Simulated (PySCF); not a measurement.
**C2F4O (SMILES FC1(F)OC1(F)F): levels of theory compared**

Wanted: a comparison of 4 runs (B3LYP/6-31G*, PBE0/def2-SVP, MP2/pcseg-1) of C2F4O. 

Program for the calculation: PySCF 2.14.0.

### Step 1. The system as given

C2F4O has 7 atoms, charge 0, and is taken as a singlet. As SMILES, `FC1(F)OC1(F)F`. Geometry: relaxed at PBE0-D4/def2-TZVP.

Bond lengths: F1–C2 1.318 Å, C2–F3 1.318 Å, C2–O4 1.391 Å, C2–C5 1.447 Å, O4–C5 1.391 Å, C5–F6 1.318 Å, C5–F7 1.318 Å. Some angles: F1–C2–F3 110.0°, F1–C2–O4 116.2°, F1–C2–C5 122.9°, F3–C2–O4 116.2°, F3–C2–C5 122.9°, O4–C2–C5 58.7°, C2–O4–C5 62.7°, C2–C5–O4 58.7°, C2–C5–F6 122.9°, C2–C5–F7 122.9°.

### Step 2. Energy and gradient at B3LYP/6-31G(d) (spherical functions) (run 1)

run.py reads:

```python
# FC1(F)OC1(F)F
from pyscf import gto, dft

system = gto.Mole()
system.atom = '''
F     -0.308100    -1.170500     1.358000
C     -0.119900    -0.707200     0.138700
F     -0.611700    -1.552400    -0.744700
O      1.144600    -0.197800    -0.136400
C      0.080200     0.697300    -0.145300
F      0.089900     1.622300     0.793300
F     -0.213800     1.240400    -1.309400
'''
system.basis = '6-31g*'
system.spin = 0
system.max_memory = 1860
system.verbose = 4
system.charge = 0
system.build()

mf = dft.RKS(system)
mf.xc = 'b3lyp'
mf.conv_tol = 1e-10
mf.grids.level = 5
mf.kernel()
if not mf.converged:
    mf = mf.newton().run(mf.mo_coeff, mf.mo_occ)

etot = mf.e_tot
print('Final energy', etot)
grad = mf.nuc_grad_method().kernel()
mf.analyze()
```

Run with:

```
$ OMP_NUM_THREADS=1 python run.py
```

Standard output:

```text
PySCF version 2.14.0

[... 76 lines left out ...]
Final energy -550.7320098541302
[... 29 lines left out ...]
MO #7   energy= -10.4341743254013  occ= 2
[... 12 lines left out ...]
MO #20  energy= -0.498418867600213 occ= 2
[... 12 lines left out ...]
MO #33  energy= 0.179999397353936  occ= 0
[... 12 lines left out ...]
MO #46  energy= 1.09705240811129   occ= 0
[... 12 lines left out ...]
MO #59  energy= 1.39566917034317   occ= 0
[... 12 lines left out ...]
MO #72  energy= 1.84797462678654   occ= 0
[... 12 lines left out ...]
MO #85  energy= 2.32092014169103   occ= 0
[... 12 lines left out ...]
MO #98  energy= 3.26562826935091   occ= 0
[... 108 lines left out ...]
Dipole moment(X, Y, Z, Debye): -0.69497,  0.11542,  0.07892
```

Run time: 29 s. Hardware: 1 thread of Intel Xeon Platinum 8488C (Sapphire Rapids), shared host; peak memory 0.97 GiB.

### Step 3. Energy and gradient at PBE0/def2-SVP (run 2)

run.py reads:

```python
from pyscf import gto, dft

mol = gto.M(
    atom='''
F     -0.308100    -1.170500     1.358000
C     -0.119900    -0.707200     0.138700
F     -0.611700    -1.552400    -0.744700
O      1.144600    -0.197800    -0.136400
C      0.080200     0.697300    -0.145300
F      0.089900     1.622300     0.793300
F     -0.213800     1.240400    -1.309400
''',
    max_memory=1860,
    verbose=4,
    charge=0,
    basis='def2-svp',
)

ks = dft.RKS(mol, xc='pbe0')
ks.grids.level = 5
ks.conv_tol = 1e-10
ks.kernel()
if not ks.converged:
    ks = ks.newton().run(ks.mo_coeff, ks.mo_occ)

energy = ks.e_tot
print('E(%s) = %.9f' % ('PBE0', energy))
grad = ks.nuc_grad_method().kernel()
ks.analyze()
```

Run with:

```
$ OMP_NUM_THREADS=1 python run.py
```

Standard output:

```text
PySCF version 2.14.0

[... 74 lines left out ...]
converged SCF energy = -549.807682964839
[... 30 lines left out ...]
MO #7   energy= -10.4855983534386  occ= 2
[... 12 lines left out ...]
MO #20  energy= -0.528330038607095 occ= 2
[... 12 lines left out ...]
MO #33  energy= 0.189591167232844  occ= 0
[... 12 lines left out ...]
MO #46  energy= 1.07279344897005   occ= 0
[... 12 lines left out ...]
MO #59  energy= 1.50016510432543   occ= 0
[... 12 lines left out ...]
MO #72  energy= 2.23316329931482   occ= 0
[... 12 lines left out ...]
MO #85  energy= 3.11534939151175   occ= 0
[... 12 lines left out ...]
MO #98  energy= 3.96090122197622   occ= 0
[... 108 lines left out ...]
Dipole moment(X, Y, Z, Debye): -0.65629,  0.10903,  0.07446
```

It took 24 s on 1 thread of Intel Xeon Platinum 8488C (Sapphire Rapids), shared host; peak memory 0.97 GiB.

Run 3 isn't shown in full; the table further down has it.

### Step 4. Energy and gradient at MP2/pcseg-1 (run 4)

run.py reads:

```python
import pyscf.grad
from pyscf import gto, scf, mp

mol = gto.M(
    atom='''
F   -0.308100  -1.170500   1.358000
C   -0.119900  -0.707200   0.138700
F   -0.611700  -1.552400  -0.744700
O    1.144600  -0.197800  -0.136400
C    0.080200   0.697300  -0.145300
F    0.089900   1.622300   0.793300
F   -0.213800   1.240400  -1.309400
''',
    basis='pcseg-1',
    spin=0,
    verbose=4,
    max_memory=1860,
    charge=0,
)

mf = scf.RHF(mol)
mf.conv_tol = 1e-10
mf.kernel()
if not mf.converged:
    mf = mf.newton().run(mf.mo_coeff, mf.mo_occ)

pt = mp.MP2(mf, frozen=7).run()
etot = pt.e_tot
print(f'total energy: {etot:.8f} hartree')
grad = pt.Gradients().kernel()
mf.analyze()
```

Run with:

```
$ OMP_NUM_THREADS=1 python run.py
```

Standard output:

```text
PySCF version 2.14.0

[... 72 lines left out ...]
total energy: -549.29697606 hartree
[... 25 lines left out ...]
MO #7   energy= -11.5207580270249  occ= 2
[... 12 lines left out ...]
MO #20  energy= -0.769031742376607 occ= 2
[... 12 lines left out ...]
MO #33  energy= 0.347855442195081  occ= 0
[... 12 lines left out ...]
MO #46  energy= 1.18369101139647   occ= 0
[... 12 lines left out ...]
MO #59  energy= 1.64863316049872   occ= 0
[... 12 lines left out ...]
MO #72  energy= 2.46579798528491   occ= 0
[... 12 lines left out ...]
MO #85  energy= 2.94358364561568   occ= 0
[... 12 lines left out ...]
MO #98  energy= 3.8382065229804    occ= 0
[... 108 lines left out ...]
Dipole moment(X, Y, Z, Debye): -0.84948,  0.14105,  0.09648
```

Run time: 16 s. Hardware: 1 thread of Intel Xeon Platinum 8488C (Sapphire Rapids), shared host; peak memory 0.62 GiB.

### Step 5. All runs side by side

| run | level | Cartesian functions | integration grid | energy (Eh) | dipole moment (D) of the reference | HOMO energy (eV) | LUMO energy (eV) | wall time |
| --- | --- | --- | --- | --- | --- | --- | --- | --- |
| 1 | B3LYP/6-31G* (spherical functions) | no | 5 | -550.732010 | 0.71 | -9.15 | 2.88 | 29 s |
| 2 | PBE0/def2-SVP | no | 5 | -549.807683 | 0.67 | -9.80 | 2.88 | 24 s |
| 3 | B3LYP/6-31G* (Cartesian functions) | yes | 5 | -550.737717 | 0.71 | -9.16 | 2.87 | 30 s |
| 4 | MP2/pcseg-1 | no | – | -549.296976 | 0.87 | -14.37 | 7.43 | 16 s |

### Step 6. What came out

```
                                          quantity          value
                               run 4: total energy  -549.29698 Eh
       run 4: dipole moment (Hartree–Fock density)         0.87 D
        run 4: HOMO energy (Hartree–Fock orbitals)      -14.37 eV
        run 4: LUMO energy (Hartree–Fock orbitals)        7.43 eV
      run 4: HOMO–LUMO gap (Hartree–Fock orbitals)       21.80 eV
run 4: correlation energy (7 core orbitals frozen)    -1165.5 mEh
                   run 4: largest force on an atom     0.739 eV/Å
```

Over runs 1, 2, 3 the dipole moment (its size) runs from 0.67 D (PBE0/def2-SVP) to 0.71 D (B3LYP/6-31G*). The two ends differ in method and basis. Over runs 1, 2, 3 the HOMO–LUMO gap runs from 12.03 eV (B3LYP/6-31G*) to 12.68 eV (PBE0/def2-SVP). Totals of different functionals can't be ranked against each other. All runs together took 99 s, the longest 30 s.
